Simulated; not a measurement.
# HfCo2: the cost of one run

All numbers below are computed with an electronic-structure code (DFT PBE, scalar-relativistic, plane waves, PAW).

2 further runs of the same task are left out: 1 that didn't finish, 1 set aside as unsound or not needed.

### 1 The structure to begin with

The cell holds 21 atoms (Co14Hf7): a = 6.768 Å, b = 6.517 Å, c = 7.003 Å, α = 87.64°, β = 91.42°, γ = 88.26°.

It is the last frame of an earlier stage of the same melt, run at 3210 K.

As a file:

```xyz
21
Lattice="6.7664 0.1015 -0.0862 0.1015 6.5144 0.1399 -0.0862 0.1399 7.0007" Properties=species:S:1:pos:R:3 pbc="T T T"
Hf    1.2276    0.6719    1.5605
Hf    0.0615    5.0168    3.5886
Hf    1.4877    2.4875    6.7276
Hf    1.4318    0.5164    4.9745
Hf    2.5534    4.4485    5.3873
Hf    5.4108    1.1237    3.0932
Hf    2.5094    4.4697    1.3917
Co    4.7924    3.7711    6.8772
Co    4.1012    1.7971    5.3179
Co    6.1911    3.3341    4.9596
Co    0.7159    2.4571    3.3110
Co    3.0464    6.3104    6.9076
Co    4.7544    3.9231    3.2430
Co    2.8129    2.1425    3.3216
Co    3.4391    6.1841    3.5173
Co    4.7961    5.8152    5.2048
Co    6.4962    3.2781    1.5089
Co    3.5744    1.9692    1.1973
Co    5.6555    0.8248    6.6777
Co    0.3870    5.3291    6.9036
Co    5.1744    5.5983    1.2846
```

### 2 Langevin stage at 3210 K

One k point, a Fermi-Dirac width of 0.277 eV and a fixed cell.

Input file input.yaml:

```yaml
crystal:
  lattice:
    - [6.766426, 0.101537, -0.086221]
    - [0.101537, 6.514413, 0.139902]
    - [-0.086221, 0.139902, 7.000653]
  atoms:
    - { symbol: Hf, position: [0.1828314025, 0.0954952158, 0.2232562766] }
    - { symbol: Hf, position: [0.0040299233, 0.7593611994, 0.4974891417] }
    - { symbol: Hf, position: [0.2266865022, 0.3577622185, 0.956639387] }
    - { symbol: Hf, position: [0.2197656421, 0.0605492905, 0.7120788677] }
    - { symbol: Hf, position: [0.3771420425, 0.6606428665, 0.760988306] }
    - { symbol: Hf, position: [0.8031230478, 0.1503419398, 0.4487283031] }
    - { symbol: Hf, position: [0.3631317461, 0.6763927583, 0.1897534416] }
    - { symbol: Co, position: [0.7125419958, 0.546728875, 0.9802093331] }
    - { symbol: Co, position: [0.6120755322, 0.2499624385, 0.7621745535] }
    - { symbol: Co, position: [0.916790687, 0.4822566946, 0.7101004004] }
    - { symbol: Co, position: [0.1062727912, 0.365490213, 0.4669567202] }
    - { symbol: Co, position: [0.4485062381, 0.9407928402, 0.9734290326] }
    - { symbol: Co, position: [0.6997889638, 0.5814250977, 0.4602485605] }
    - { symbol: Co, position: [0.4170625749, 0.3122187741, 0.4733601541] }
    - { symbol: Co, position: [0.5005300067, 0.9309720455, 0.489987307] }
    - { symbol: Co, position: [0.7051823076, 0.8659012016, 0.7348513082] }
    - { symbol: Co, position: [0.9555748414, 0.4836400776, 0.2176385104] }
    - { symbol: Co, position: [0.5260912954, 0.2903912958, 0.1716981335] }
    - { symbol: Co, position: [0.8466906409, 0.0927497832, 0.9624480522] }
    - { symbol: Co, position: [0.0576109668, 0.7962958076, 0.9709319441] }
    - { symbol: Co, position: [0.7542912696, 0.8438374586, 0.1759269317] }
  symmetry: { detect: false }
basis:
  ecutwfc: 420
  xc_grid: 1
kpoints:
  mp_grid: { grid: [1, 1, 1], shift: [0.25, 0.25, 0.25] }
hamiltonian:
  xc: pbe
scf:
  occupations: { method: fermi_dirac, width: 0.2766 }
  lower_state_search: "off"
  convergence: { dr2_threshold: 1.0e-05 }
output:
  forces: true
  stress: true
md:
  timestep: 3.0
  n_steps: 61
  ensemble: nvt_langevin
  friction: 0.005
  temperature: 3210.0
  initial_velocities: maxwell_boltzmann
  seed: 80450
```

On the command line:

```console
dft run input.yaml --threads 2 --pin off --max-ram 5120MiB --backend cpu --events-out ev --progress --plain --runs-dir out
```

What time and memory should one allow on 2 threads of Arm Neoverse V1, shared host?

About 7 min, with a peak of 0.77 GiB.
